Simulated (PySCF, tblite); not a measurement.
# C₄H₅FSe: tautomers, NMR shifts, electronic excitations

Aim: compute the tautomers, NMR shifts, electronic excitations of C₄H₅FSe (`F[C@@H]1C[C@H]1C=[Se]`).

Programs: tblite 0.8.0 and PySCF 2.14.0, with routines of our own; each step states its level. All values are computed. Atoms count from 0.

### 1 The starting structure

11 atoms, charge 0, multiplicity 1; geometry from: start built from the parent or by distance geometry.

### 2 Optimising the geometry with GFN2-xTB

Job settings and geometry (Å):

```
{"job": {"kind": "relax", "xc": "GFN2-xTB", "basis": "xTB"}, "charge": 0, "multiplicity": 1}
F     -2.164100    -0.910500     0.443500
C     -0.930100    -0.367700     0.628800
C     -0.683300     0.861300    -0.179300
C      0.042200    -0.383400    -0.510600
C      1.504300    -0.249300    -0.287700
Se     2.499300    -0.177600     1.249700
H     -0.517500    -0.430700     1.658700
H     -0.208100     1.702300     0.392400
H     -1.424000     1.158700    -0.956800
H     -0.253200    -1.039000    -1.316400
H      2.145200    -0.158700    -1.174100
```

The run is started by

```
$ OMP_NUM_THREADS=1 python redox_run.py task.json out
```

One launch serves the whole session: the jobs run in the order shown.

What it wrote:

```text
step      E/eV     max force
  0    -515.58094    2.250
  1    -515.77591    0.931
  2    -515.85300    0.757
  3    -515.89144    0.602
  4    -515.94431    0.492
  5    -515.96890    0.473
  6    -515.99010    0.317
  7    -515.99988    0.284
  8    -516.00686    0.274
  9    -516.01221    0.237
 10    -516.01761    0.193
 11    -516.02237    0.201
 12    -516.02699    0.220
 13    -516.03235    0.244
 14    -516.03910    0.294
 15    -516.04623    0.252
 16    -516.05224    0.241
 17    -516.05687    0.195
 18    -516.06085    0.166
 19    -516.06465    0.179
 20    -516.06843    0.181
 21    -516.07220    0.170
 22    -516.07581    0.156
 23    -516.07898    0.176
 24    -516.08181    0.173
 25    -516.08480    0.178
 26    -516.08812    0.175
 27    -516.09121    0.149
 28    -516.09298    0.157
 29    -516.09529    0.151
 30    -516.09700    0.121
 31    -516.10126    0.150
 32    -516.10491    0.245
 33    -516.11172    0.342
 34    -516.11725    0.292
 35    -516.12168    0.147
 36    -516.12306    0.177
 37    -516.12460    0.123
 38    -516.12551    0.087
 39    -516.12669    0.058
 40    -516.12690    0.055
 41    -516.12707    0.030
 42    -516.12716    0.032
 43    -516.12724    0.026
 44    -516.12728    0.017
 45    -516.12730    0.009
```

Hardware: 1 thread of Intel Xeon at 2.50GHz, shared host.

The steps of the relaxation: (not every step is listed)

```
step  energy from step 0 (eV)  largest force (eV/Å)
   0                   0.0000                2.2497
   1                  -0.1950                0.9306
   2                  -0.2721                0.7569
   3                  -0.3105                0.6016
   4                  -0.3634                0.4917
   5                  -0.3880                0.4731
   6                  -0.4092                0.3167
   7                  -0.4189                0.2839
   8                  -0.4259                0.2736
  11                  -0.4414                0.2014
  14                  -0.4582                0.2941
  17                  -0.4759                0.1948
  20                  -0.4875                0.1814
  23                  -0.4980                0.1763
  26                  -0.5072                0.1747
  29                  -0.5143                0.1511
  32                  -0.5240                0.2446
  35                  -0.5407                0.1465
  38                  -0.5446                0.0875
  40                  -0.5460                0.0554
  41                  -0.5461                0.0300
  42                  -0.5462                0.0318
  43                  -0.5463                0.0256
  44                  -0.5463                0.0175
  45                  -0.5464                0.0095
```

Distances of close pairs at the start and the end, largest changes first:

```
  bond  before (Å)  after (Å)  change (Å)
C4–Se5       1.833      1.761      -0.072
 C2–C3       1.478      1.523      +0.044
 C2–H7       1.122      1.080      -0.043
 C3–C4       1.485      1.448      -0.037
 C2–H8       1.114      1.079      -0.036
 C1–H6       1.111      1.084      -0.028
 C1–C3       1.498      1.522      +0.024
 C1–C2       1.491      1.474      -0.018
```

The end geometry stands in the next job.

### 3 Harmonic vibrations with GFN2-xTB

Job settings and geometry (Å):

```
{"job": {"kind": "ir", "xc": "GFN2-xTB", "basis": "xTB"}, "charge": 0, "multiplicity": 1}
F     -2.017172    -1.088178     0.361484
C     -0.887316    -0.377071     0.588831
C     -0.720290     0.922796    -0.085545
C      0.100980    -0.266959    -0.563598
C      1.519482    -0.338963    -0.280141
Se     2.321049     0.348421     1.129158
H     -0.508749    -0.555237     1.588387
H     -0.188236     1.699222     0.443604
H     -1.511493     1.263597    -0.734501
H     -0.217426    -0.727934    -1.490622
H      2.120020    -0.874352    -1.008985
```

What it wrote:

```text
mode    cm-1     km/mol
  1      86.2      5.83
  2     152.5      3.09
  3     237.4      5.79
  4     324.5      6.88
  5     432.2     11.97
  6     531.9      5.13
  7     697.8     10.03
  8     750.9      6.26
  9     834.7     10.26
 10     896.3      1.07
 11     918.2     84.50
 12     950.9     90.25
 13    1035.7     17.69
 14    1051.4      8.37
 15    1059.1     20.23
 16    1117.6     82.65
 17    1161.9     14.60
 18    1222.1      5.91
 19    1268.0     10.19
 20    1288.0    103.78
 21    1361.8     85.16
 22    1435.6     70.30
 23    2991.6     13.00
 24    3033.8     10.23
 25    3057.0     10.65
 26    3083.6      5.72
 27    3119.3      6.18
ZPE 203.964  H(298)-E 222.784  G(298)-E 121.452 kJ/mol  S 339.87 J/(mol K)
```

Hardware: 1 thread of Intel Xeon at 2.50GHz, shared host.

The strongest bands and the atoms that carry them (share of the mass-weighted mode):

```
cm⁻¹  km/mol                               atoms
 918    84.5  C2 24 %, H8 18 %, C1 12 %, H7 11 %
 951    90.2  C1 37 %, C3 17 %, H6 12 %, H9 12 %
1036    17.7           H6 48 %, H8 14 %, C3 10 %
1059    20.2           H7 30 %, H8 28 %, C2 27 %
1118    82.7          C1 23 %, H10 18 %, H8 14 %
1288   103.8          H10 43 %, C4 36 %, C3 15 %
1362    85.2  H8 26 %, H7 25 %, C3 19 %, C1 18 %
1436    70.3  C2 28 %, C1 19 %, H8 19 %, H7 18 %
```

### 4 Relaxing the molecule at PBE0-D3(BJ)/def2-SVP

The job, as its differences from that of step 3:

```diff
@@ -1,2 +1,2 @@
-{"job": {"kind": "ir", "xc": "GFN2-xTB", "basis": "xTB"}, "charge": 0, "multiplicity": 1}
+{"job": {"xc": "PBE0", "basis": "def2-SVP", "d3": "d3bj", "grid": 1, "kind": "geom"}, "charge": 0, "multiplicity": 1}
 F     -2.017172    -1.088178     0.361484
```

What it wrote:

```text
step   0  E = -2655.72860034  max force = 0.012613
step   1  E = -2655.73000184  max force = 0.003253
step   2  E = -2655.73000706  max force = 0.001328
step   3  E = -2655.73004631  max force = 0.000675
step   4  E = -2655.73005503  max force = 0.000216
optimisation converged
```

Run time: 97 s. Hardware: 1 thread of Intel Xeon at 2.50GHz, shared host; peak memory 0.54 GiB.

Step by step:

```
step  energy from step 0 (eV)  largest force component (eV/Å)
   0                   0.0000                          0.6486
   1                  -0.0381                          0.1673
   2                  -0.0383                          0.0683
   3                  -0.0393                          0.0347
   4                  -0.0396                          0.0111
```

Distances of close pairs at the start and the end, largest changes first:

```
  bond  before (Å)  after (Å)  change (Å)
 C2–H7       1.080      1.094      +0.015
 C2–H8       1.079      1.092      +0.014
C4–H10       1.086      1.099      +0.013
 C1–H6       1.084      1.096      +0.013
 C1–C2       1.474      1.462      -0.012
 C3–H9       1.083      1.094      +0.011
 F0–C1       1.354      1.346      -0.008
 C3–C4       1.448      1.456      +0.008
```

The final coordinates are the input of the step that follows.

```
                         at the end point                value
  point group (found at 0.08 Å tolerance)                   C1
rotational constants (GHz, main isotopes)  6.990, 1.002, 0.991
                        dipole moment (D)                 1.58
```

### 5 Harmonic vibrations (C4H5FSe): PBE0-D3(BJ)/def2-SVP

Job settings and geometry (Å):

```
{"job": {"xc": "PBE0", "basis": "def2-SVP", "d3": "d3bj", "grid": 2, "kind": "hessian"}, "charge": 0, "multiplicity": 1}
F     -2.043693    -1.046063     0.310830
C     -0.916513    -0.357457     0.570553
C     -0.718423     0.941088    -0.071208
C      0.102697    -0.253028    -0.560090
C      1.521938    -0.369746    -0.255822
Se     2.360166     0.344712     1.123003
H     -0.507118    -0.544885     1.570108
H     -0.153819     1.700505     0.478687
H     -1.497897     1.288522    -0.753207
H     -0.235504    -0.707955    -1.495580
H      2.099816    -0.981983    -0.961919
```

What it wrote:

```text
coarse grid: 45712 points
cycle   1  E = -2655.6795692644  dE = -4.632e-02  |g| = 4.820e-01  |ddm| = 3.678e+00
cycle   2  E = -2655.6111026038  dE =  6.847e-02  |g| = 7.347e-01  |ddm| = 1.425e+00
cycle   3  E = -2655.7228201077  dE = -1.117e-01  |g| = 1.638e-01  |ddm| = 9.974e-01
cycle   4  E = -2655.7290899230  dE = -6.270e-03  |g| = 5.760e-02  |ddm| = 2.388e-01
cycle   5  E = -2655.7300150713  dE = -9.251e-04  |g| = 1.189e-02  |ddm| = 8.725e-02
cycle   6  E = -2655.7300512386  dE = -3.617e-05  |g| = 4.043e-03  |ddm| = 1.740e-02
cycle   7  E = -2655.7300548338  dE = -3.595e-06  |g| = 7.822e-04  |ddm| = 4.825e-03
final grid: 96376 points
cycle   8  E = -2655.7299964890  dE =  2.604e-07  |g| = 1.294e-03  |ddm| = 4.105e-03
cycle   9  E = -2655.7299948696  dE =  1.619e-06  |g| = 2.692e-03  |ddm| = 5.230e-03
cycle  10  E = -2655.7299969654  dE = -2.096e-06  |g| = 3.066e-04  |ddm| = 3.547e-03
cycle  11  E = -2655.7299969901  dE = -2.471e-08  |g| = 3.303e-05  |ddm| = 3.475e-04
cycle  12  E = -2655.7299969904  dE = -3.156e-10  |g| = 8.309e-06  |ddm| = 5.345e-05
cycle  13  E = -2655.7299969904  dE = -2.910e-11  |g| = 2.578e-06  |ddm| = 1.191e-05
converged SCF energy = -2655.7299969904

mode    cm-1
  1      86.9
  2     166.2
  3     247.4
  4     341.4
  5     448.3
  6     550.3
  7     755.2
  8     759.0
  9     847.6
 10     913.6
 11     928.1
 12     981.6
 13    1045.0
 14    1070.9
 15    1097.9
 16    1136.8
 17    1216.3
 18    1239.9
 19    1335.7
 20    1358.4
 21    1394.5
 22    1495.3
 23    3147.1
 24    3153.0
 25    3183.5
 26    3198.1
 27    3266.8
ZPE 211.528  H(298)-E 229.969  G(298)-E 129.313 kJ/mol  S 337.60 J/(mol K)
```

Run time: 9.7 min. Hardware: 1 thread of Intel Xeon at 2.50GHz, shared host; peak memory 1.8 GiB.

Zero-point energy 211.53 kJ/mol (xTB gave 203.96).

### 6 Single point (C₄H₅FSe): wB97X-D3(BJ)/def2-TZVP

Geometry: PBE0-D3(BJ)/def2-SVP.

The job, as its differences from that of step 5:

```diff
@@ -1,2 +1,2 @@
-{"job": {"xc": "PBE0", "basis": "def2-SVP", "d3": "d3bj", "grid": 2, "kind": "hessian"}, "charge": 0, "multiplicity": 1}
+{"job": {"kind": "sp", "xc": "wB97X", "basis": "def2-TZVP", "d3": "d3bj", "grid": 2}, "charge": 0, "multiplicity": 1}
 F     -2.043693    -1.046063     0.310830
```

What it wrote:

```text
coarse grid: 45712 points
cycle   1  E = -2656.7722160002  dE =  2.817e-01  |g| = 6.522e-01  |ddm| = 2.712e+00
cycle   2  E = -2656.7650555248  dE =  7.160e-03  |g| = 7.474e-01  |ddm| = 1.009e+00
cycle   3  E = -2656.8747702644  dE = -1.097e-01  |g| = 9.552e-02  |ddm| = 5.206e-01
cycle   4  E = -2656.8762626809  dE = -1.492e-03  |g| = 3.542e-02  |ddm| = 9.695e-02
cycle   5  E = -2656.8766600890  dE = -3.974e-04  |g| = 1.235e-02  |ddm| = 6.203e-02
cycle   6  E = -2656.8767288561  dE = -6.877e-05  |g| = 5.821e-03  |ddm| = 2.151e-02
cycle   7  E = -2656.8767493778  dE = -2.052e-05  |g| = 2.019e-03  |ddm| = 1.718e-02
cycle   8  E = -2656.8767533929  dE = -4.015e-06  |g| = 7.612e-04  |ddm| = 8.809e-03
final grid: 96376 points
cycle   9  E = -2656.8767566017  dE = -3.397e-07  |g| = 5.413e-04  |ddm| = 2.631e-03
cycle  10  E = -2656.8767566792  dE = -7.751e-08  |g| = 6.289e-04  |ddm| = 1.057e-03
cycle  11  E = -2656.8767567705  dE = -9.127e-08  |g| = 1.199e-04  |ddm| = 5.022e-04
cycle  12  E = -2656.8767567892  dE = -1.873e-08  |g| = 9.773e-05  |ddm| = 4.353e-04
cycle  13  E = -2656.8767567967  dE = -7.480e-09  |g| = 1.223e-05  |ddm| = 3.789e-04
converged SCF energy = -2656.8767567967
```

Wall time 45 s (1 thread of Intel Xeon at 2.50GHz, shared host); peak memory 0.82 GiB.

### 7 Single point (C4H5FSe): wB97X-D3(BJ)/def2-TZVP in diethylether

Geometry: PBE0-D3(BJ)/def2-SVP.

The job, as its differences from that of step 6:

```diff
@@ -1,2 +1,2 @@
-{"job": {"kind": "sp", "xc": "wB97X", "basis": "def2-TZVP", "d3": "d3bj", "grid": 2}, "charge": 0, "multiplicity": 1}
+{"job": {"kind": "sp", "xc": "wB97X", "basis": "def2-TZVP", "d3": "d3bj", "grid": 2, "solvent": "diethylether"}, "charge": 0, "multiplicity": 1}
 F     -2.043693    -1.046063     0.310830
```

What it wrote:

```text
final grid: 96376 points
cycle   1  E = -2656.8814454287  dE = -4.441e-04  |g| = 1.691e-02  |ddm| = 1.241e-01
cycle   2  E = -2656.8814823009  dE = -3.687e-05  |g| = 1.679e-02  |ddm| = 4.713e-02
cycle   3  E = -2656.8815476909  dE = -6.539e-05  |g| = 2.811e-03  |ddm| = 1.328e-02
cycle   4  E = -2656.8815539039  dE = -6.213e-06  |g| = 1.096e-03  |ddm| = 1.364e-02
cycle   5  E = -2656.8815550442  dE = -1.140e-06  |g| = 3.621e-04  |ddm| = 5.468e-03
cycle   6  E = -2656.8815551825  dE = -1.383e-07  |g| = 2.286e-04  |ddm| = 1.166e-03
cycle   7  E = -2656.8815552191  dE = -3.664e-08  |g| = 5.425e-05  |ddm| = 7.330e-04
cycle   8  E = -2656.8815552212  dE = -2.061e-09  |g| = 2.391e-05  |ddm| = 2.098e-04
converged SCF energy = -2656.8815552212
```

Wall time 41 s (1 thread of Intel Xeon at 2.50GHz, shared host); peak memory 0.85 GiB.

### 8 Single point (C4H5FSe): wB97X-D3(BJ)/def2-TZVP in N,N-dimethylformamide

Geometry: PBE0-D3(BJ)/def2-SVP.

The job, as its differences from that of step 7:

```diff
@@ -1,2 +1,2 @@
-{"job": {"kind": "sp", "xc": "wB97X", "basis": "def2-TZVP", "d3": "d3bj", "grid": 2, "solvent": "diethylether"}, "charge": 0, "multiplicity": 1}
+{"job": {"kind": "sp", "xc": "wB97X", "basis": "def2-TZVP", "d3": "d3bj", "grid": 2, "solvent": "N,N-dimethylformamide"}, "charge": 0, "multiplicity": 1}
 F     -2.043693    -1.046063     0.310830
```

What it wrote:

```text
final grid: 96376 points
cycle   1  E = -2656.8834738163  dE = -8.853e-04  |g| = 2.224e-02  |ddm| = 1.703e-01
cycle   2  E = -2656.8835820905  dE = -1.083e-04  |g| = 2.029e-02  |ddm| = 7.210e-02
cycle   3  E = -2656.8836810201  dE = -9.893e-05  |g| = 4.598e-03  |ddm| = 1.841e-02
cycle   4  E = -2656.8836992833  dE = -1.826e-05  |g| = 1.651e-03  |ddm| = 2.556e-02
cycle   5  E = -2656.8837020443  dE = -2.761e-06  |g| = 6.107e-04  |ddm| = 8.681e-03
cycle   6  E = -2656.8837024098  dE = -3.655e-07  |g| = 3.984e-04  |ddm| = 1.804e-03
cycle   7  E = -2656.8837025323  dE = -1.225e-07  |g| = 8.272e-05  |ddm| = 1.342e-03
cycle   8  E = -2656.8837025378  dE = -5.488e-09  |g| = 3.515e-05  |ddm| = 3.455e-04
converged SCF energy = -2656.8837025378
```

Run time: 39 s. Hardware: 1 thread of Intel Xeon at 2.50GHz, shared host; peak memory 0.85 GiB.

### 9 Single point (C4H5FSe): wB97X-D3(BJ)/def2-TZVP in methanol

Geometry: PBE0-D3(BJ)/def2-SVP.

The job, as its differences from that of step 8:

```diff
@@ -1,2 +1,2 @@
-{"job": {"kind": "sp", "xc": "wB97X", "basis": "def2-TZVP", "d3": "d3bj", "grid": 2, "solvent": "N,N-dimethylformamide"}, "charge": 0, "multiplicity": 1}
+{"job": {"kind": "sp", "xc": "wB97X", "basis": "def2-TZVP", "d3": "d3bj", "grid": 2, "solvent": "methanol"}, "charge": 0, "multiplicity": 1}
 F     -2.043693    -1.046063     0.310830
```

What it wrote:

```text
final grid: 96376 points
cycle   1  E = -2656.8834323630  dE = -8.750e-04  |g| = 2.214e-02  |ddm| = 1.694e-01
cycle   2  E = -2656.8835387002  dE = -1.063e-04  |g| = 2.023e-02  |ddm| = 7.156e-02
cycle   3  E = -2656.8836369484  dE = -9.825e-05  |g| = 4.558e-03  |ddm| = 1.830e-02
cycle   4  E = -2656.8836548563  dE = -1.791e-05  |g| = 1.639e-03  |ddm| = 2.526e-02
cycle   5  E = -2656.8836575732  dE = -2.717e-06  |g| = 6.048e-04  |ddm| = 8.607e-03
cycle   6  E = -2656.8836579320  dE = -3.589e-07  |g| = 3.948e-04  |ddm| = 1.789e-03
cycle   7  E = -2656.8836580519  dE = -1.198e-07  |g| = 8.216e-05  |ddm| = 1.327e-03
cycle   8  E = -2656.8836580573  dE = -5.396e-09  |g| = 3.492e-05  |ddm| = 3.424e-04
converged SCF energy = -2656.8836580573
```

Run time: 40 s. Hardware: 1 thread of Intel Xeon at 2.50GHz, shared host; peak memory 0.85 GiB.

### 10 Optimising the geometry with GFN2-xTB

This step treats C₄H₅FSe, `F[C@H]1C/C1=C/[SeH]`.

Job settings and geometry (Å):

```
{"job": {"kind": "relax", "xc": "GFN2-xTB", "basis": "xTB"}, "charge": 0, "multiplicity": 1}
F     -0.497600    -2.000300     0.540700
C     -0.912300    -0.940700    -0.295600
C     -1.486600     0.143400     0.412400
C     -0.052000     0.312200    -0.066100
C      1.080400     0.979300    -0.144300
Se     2.589900     0.194800    -1.035500
H     -1.165900    -1.127800    -1.345700
H     -1.579100     0.077700     1.518200
H     -2.185200     0.772600    -0.192700
H      1.141500     1.984500     0.253700
H      3.077800    -0.390400     0.303100
```

What it wrote:

```text
step      E/eV     max force
  0    -514.73896    3.644
  1    -515.09066    1.492
  2    -515.23104    0.789
  3    -515.27158    0.540
  4    -515.30064    0.615
  5    -515.31727    0.458
  6    -515.32665    0.441
  7    -515.33139    0.197
  8    -515.33489    0.126
  9    -515.33588    0.109
 10    -515.33669    0.090
 11    -515.33715    0.071
 12    -515.33754    0.065
 13    -515.33781    0.056
 14    -515.33800    0.034
 15    -515.33814    0.037
 16    -515.33827    0.041
 17    -515.33839    0.037
 18    -515.33850    0.026
 19    -515.33857    0.017
 20    -515.33861    0.021
 21    -515.33865    0.023
 22    -515.33869    0.022
 23    -515.33872    0.015
 24    -515.33875    0.016
 25    -515.33878    0.021
 26    -515.33883    0.026
 27    -515.33891    0.031
 28    -515.33904    0.040
 29    -515.33922    0.036
 30    -515.33946    0.043
 31    -515.33989    0.060
 32    -515.34021    0.205
 33    -515.34143    0.111
 34    -515.34318    0.144
 35    -515.32130    0.951
 36    -515.34275    0.213
 37    -515.34058    0.263
 38    -515.34716    0.155
 39    -515.35503    0.131
 40    -515.33869    0.231
 41    -515.35894    0.158
 42    -515.34556    1.032
 43    -515.36691    0.212
 44    -515.37238    0.242
 45    -515.38351    0.842
 46    -515.39687    0.320
 47    -515.41161    0.193
 48    -515.43056    0.688
 49    -515.44626    0.182
 50    -515.46062    0.156
 51    -515.46574    0.136
 52    -515.46851    0.150
 53    -515.47045    0.117
 54    -515.47274    0.111
 55    -515.47626    0.115
 56    -515.47782    0.112
 57    -515.48135    0.107
 58    -515.48521    0.103
 59    -515.48803    0.104
 60    -515.48957    0.089
 61    -515.49058    0.063
 62    -515.49150    0.068
 63    -515.49267    0.084
 64    -515.49375    0.069
 65    -515.49454    0.063
 66    -515.49504    0.060
 67    -515.49548    0.055
 68    -515.49599    0.058
 69    -515.49628    0.029
 70    -515.49639    0.023
 71    -515.49645    0.020
 72    -515.49650    0.015
 73    -515.49655    0.012
 74    -515.49658    0.012
 75    -515.49660    0.013
 76    -515.49662    0.017
 77    -515.49664    0.019
 78    -515.49667    0.017
 79    -515.49669    0.013
 80    -515.49671    0.012
 81    -515.49673    0.009
```

Along the way: (not every step is listed)

```
step  energy from step 0 (eV)  largest force (eV/Å)
   0                   0.0000                3.6439
   1                  -0.3517                1.4919
   2                  -0.4921                0.7887
   3                  -0.5326                0.5398
   4                  -0.5617                0.6151
   5                  -0.5783                0.4576
   6                  -0.5877                0.4414
   7                  -0.5924                0.1967
   8                  -0.5959                0.1258
  14                  -0.5990                0.0340
  20                  -0.5996                0.0208
  26                  -0.5999                0.0263
  32                  -0.6012                0.2052
  38                  -0.6082                0.1549
  44                  -0.6334                0.2419
  50                  -0.7217                0.1562
  56                  -0.7389                0.1122
  62                  -0.7525                0.0677
  68                  -0.7570                0.0576
  74                  -0.7576                0.0123
  76                  -0.7577                0.0172
  77                  -0.7577                0.0191
  78                  -0.7577                0.0172
  79                  -0.7577                0.0127
  80                  -0.7577                0.0117
  81                  -0.7578                0.0093
```

Distances of close pairs at the start and the end, largest changes first:

```
   bond  before (Å)  after (Å)  change (Å)
Se5–H10       1.540      1.444      -0.096
  C1–C2       1.416      1.510      +0.093
  C1–C3       1.537      1.464      -0.073
  C2–C3       1.522      1.471      -0.051
  F0–C1       1.412      1.369      -0.043
  C2–H8       1.118      1.081      -0.037
  C2–H7       1.112      1.082      -0.030
 C4–Se5       1.920      1.904      -0.016
```

The end geometry stands in the next job.

(Continued in part 2 of 3.)
